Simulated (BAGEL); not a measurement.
# HF/6-31G(d) (density fitting with qzvpp-jkfit, spherical functions) run of CH4OSSi (SMILES CS[Si]O)

Aim: the energy change on altering one bond length of CH4OSSi at HF/6-31G* (density fitting with qzvpp-jkfit, spherical functions), from 2 runs. 

The results are computed with BAGEL 1.2.2.

## (1) The molecule

CH4OSSi has 8 atoms, charge 0, and is taken as a singlet. As SMILES, `CS[Si]O`. Geometry: relaxed at PBE0-D4/def2-TZVP. This is a higher conformer, about 8 kJ/mol above the lowest found by a separate search.

Bond lengths: C1–S2 1.813 Å, S2–Si3 2.160 Å, Si3–O4 1.651 Å, C1–H5 1.091 Å, C1–H6 1.089 Å, C1–H7 1.091 Å, O4–H8 0.961 Å. Angles: C1–S2–Si3 107.1°, S2–Si3–O4 103.8°, S2–C1–H5 111.2°, S2–C1–H6 107.4°, S2–C1–H7 111.2°, Si3–O4–H8 121.8°, H5–C1–H6 108.2°, H5–C1–H7 110.5°, H6–C1–H7 108.2°.

## (2) The energy at HF/6-31G(d) (density fitting with qzvpp-jkfit, spherical functions)

input.json reads:

```json
{ "bagel": [

{
  "title": "molecule",
  "basis": "6-31gs.json",
  "df_basis": "qzvpp-jkfit",
  "angstrom": true,
  "geometry": [
    { "atom": "C", "xyz": [       0.724400,       0.538800,      -0.590400 ] },
    { "atom": "S", "xyz": [      -0.196900,      -0.844100,      -1.315700 ] },
    { "atom": "Si", "xyz": [      -1.496600,      -1.621200,       0.224800 ] },
    { "atom": "O", "xyz": [      -1.178800,      -0.661400,       1.529900 ] },
    { "atom": "H", "xyz": [       1.342300,       0.206500,       0.245200 ] },
    { "atom": "H", "xyz": [       1.381900,       0.933200,      -1.364100 ] },
    { "atom": "H", "xyz": [       0.052500,       1.338200,      -0.274000 ] },
    { "atom": "H", "xyz": [      -0.536700,       0.052800,       1.488400 ] }
  ]
},

{ "title": "hf" },

{ "title": "print", "file": "orbitals.molden", "orbitals": true }

]}
```

The basis set 6-31G* is read from a file made from the Basis Set Exchange's data (not shown).

The run is started by

```sh
$ BAGEL_NUM_THREADS=1 BAGEL input.json > input.out
```

The program printed:

```text
* using 1 threads per process

  ===============================================================
  ===============================================================

  *** Geometry ***

  { "atom" : "C", "xyz" : [      1.368918,      1.018184,     -1.115694 ] },
  { "atom" : "S", "xyz" : [     -0.372087,     -1.595118,     -2.486313 ] },
  { "atom" : "Si", "xyz" : [     -2.828164,     -3.063624,      0.424810 ] },
  { "atom" : "O", "xyz" : [     -2.227609,     -1.249865,      2.891092 ] },
  { "atom" : "H", "xyz" : [      2.536579,      0.390228,      0.463361 ] },
  { "atom" : "H", "xyz" : [      2.611413,      1.763492,     -2.577775 ] },
  { "atom" : "H", "xyz" : [      0.099211,      2.528832,     -0.517785 ] },
  { "atom" : "H", "xyz" : [     -1.014216,      0.099778,      2.812668 ] },

  Number of auxiliary basis functions:      480

  Since a DF basis is specified, we compute 2- and 3-index integrals:
    o Being stored without compression. Storage requirement is 0.020 GB

  Number of basis functions:       72
  Number of electrons      :       48

    * METHOD: MOLECULE                             0.24

  *** RHF ***

  === Nuclear Repulsion ===
   205.9108833823

      * DIIS with orbital gradients will be used.

  === RHF iteration (6-31gs.json) ===
      0       -801.32589701          0.02061889           0.07
      1       -801.43670777          0.01429044           0.07
      2       -801.51175052          0.00160630           0.07
      3       -801.51367629          0.00040240           0.07
      4       -801.51381965          0.00013017           0.07
      5       -801.51384231          0.00004222           0.07
      6       -801.51384554          0.00001439           0.07
      7       -801.51384593          0.00000455           0.07
      8       -801.51384596          0.00000134           0.07
      9       -801.51384597          0.00000054           0.07
     10       -801.51384597          0.00000021           0.07
     11       -801.51384597          0.00000007           0.07
     12       -801.51384597          0.00000002           0.07
     13       -801.51384597          0.00000001           0.07
    * SCF iteration converged.

    * Permanent dipole moment:
           (   -0.641152,    -0.894321,    -0.354625) a.u.

    * METHOD: HF                                   1.11

    * METHOD: PRINT                                0.01

  ===============================================================
```

Run time: 1.5 s. Hardware: 1 thread of Arm Neoverse V1, shared host; peak memory 0.1 GiB.

## (3) The distorted shape

hf.json reads:

```json
{ "bagel" : [

{
  "title" : "molecule",
  "basis" : "6-31gs.json",
  "df_basis" : "qzvpp-jkfit",
  "angstrom" : true,
  "geometry" : [
    { "atom" : "C", "xyz" : [       0.210746,      -0.032531,      -0.557202 ] },
    { "atom" : "S", "xyz" : [      -0.710554,      -1.415431,      -1.282502 ] },
    { "atom" : "Si", "xyz" : [      -2.010254,      -2.192531,       0.257998 ] },
    { "atom" : "O", "xyz" : [      -1.692454,      -1.232731,       1.563098 ] },
    { "atom" : "H", "xyz" : [       0.828646,      -0.364831,       0.278398 ] },
    { "atom" : "H", "xyz" : [       0.868246,       0.361869,      -1.330902 ] },
    { "atom" : "H", "xyz" : [      -0.461154,       0.766869,      -0.240802 ] },
    { "atom" : "H", "xyz" : [      -0.536700,       0.052800,       1.488400 ] }
  ]
},

{
  "title" : "hf"
},

{
  "title" : "print",
  "file" : "orbitals.molden",
  "orbitals" : true
}

]}
```

The basis set 6-31G* is read from a file made from the Basis Set Exchange's data (not shown).

The run is started by

```sh
$ BAGEL_NUM_THREADS=1 BAGEL hf.json > hf.out
```

The program printed:

```text
* using 1 threads per process

  ===============================================================
  ===============================================================

  *** Geometry ***

  { "atom" : "C", "xyz" : [      0.398252,     -0.061475,     -1.052959 ] },
  { "atom" : "S", "xyz" : [     -1.342752,     -2.674777,     -2.423578 ] },
  { "atom" : "Si", "xyz" : [     -3.798830,     -4.143283,      0.487546 ] },
  { "atom" : "O", "xyz" : [     -3.198275,     -2.329524,      2.953827 ] },
  { "atom" : "H", "xyz" : [      1.565914,     -0.689431,      0.526096 ] },
  { "atom" : "H", "xyz" : [      1.640747,      0.683833,     -2.515040 ] },
  { "atom" : "H", "xyz" : [     -0.871455,      1.449172,     -0.455050 ] },
  { "atom" : "H", "xyz" : [     -1.014216,      0.099778,      2.812668 ] },

  Number of auxiliary basis functions:      480

  Since a DF basis is specified, we compute 2- and 3-index integrals:
    o Being stored without compression. Storage requirement is 0.020 GB

  Number of basis functions:       72
  Number of electrons      :       48

    * METHOD: MOLECULE                             0.24

  *** RHF ***

  === Nuclear Repulsion ===
   203.3797201349

      * DIIS with orbital gradients will be used.

  === RHF iteration (6-31gs.json) ===
      0       -801.06092351          0.02390044           0.07
      1       -801.04427872          0.02803652           0.06
      2       -801.33893120          0.00211141           0.06
      3       -801.34320943          0.00089583           0.07
      4       -801.34405637          0.00038554           0.07
      5       -801.34428278          0.00014591           0.07
      6       -801.34432150          0.00005614           0.07
      7       -801.34432658          0.00002362           0.07
      8       -801.34432722          0.00001482           0.07
      9       -801.34432745          0.00000594           0.07
     10       -801.34432752          0.00000263           0.07
     11       -801.34432753          0.00000142           0.07
     12       -801.34432753          0.00000064           0.07
     13       -801.34432753          0.00000031           0.07
     14       -801.34432753          0.00000019           0.07
     15       -801.34432753          0.00000008           0.07
     16       -801.34432753          0.00000003           0.07
     17       -801.34432753          0.00000002           0.07
     18       -801.34432753          0.00000001           0.07
    * SCF iteration converged.

    * Permanent dipole moment:
           (   -0.785839,    -0.949495,    -0.114334) a.u.

    * METHOD: HF                                   1.43

    * METHOD: PRINT                                0.01

  ===============================================================
```

Wall time 1.9 s (1 thread of Arm Neoverse V1, shared host); peak memory 0.1 GiB.

## (4) Summary of results

Level: HF/6-31G* (density fitting with qzvpp-jkfit, spherical functions).

| quantity | value |
| --- | --- |
| first shape: total energy | -801.51385 Eh |
| first shape: dipole moment | 2.94 D |
| first shape: HOMO energy | -9.25 eV |
| first shape: LUMO energy | 1.60 eV |
| first shape: HOMO–LUMO gap | 10.85 eV |
| distorted shape: total energy | -801.34433 Eh |
| distorted shape: dipole moment | 3.15 D |
| distorted shape: HOMO energy | -9.03 eV |
| distorted shape: LUMO energy | 0.04 eV |
| distorted shape: HOMO–LUMO gap | 9.07 eV |
| energy change with the O4–H8 bond stretched from 0.961 to 1.730 Å | 4.613 eV |

**Reading.** One bond (distorted shape) is far stretched, which a spin-restricted single reference describes badly; a broken-symmetry solution may lie lower. With the O4–H8 bond stretched from 0.961 to 1.730 Å the energy rises by 4.61 eV (445 kJ/mol). The first shape isn't relaxed at this level, so the change isn't measured from a minimum. A restricted reference can't describe the breaking bond well at this length.
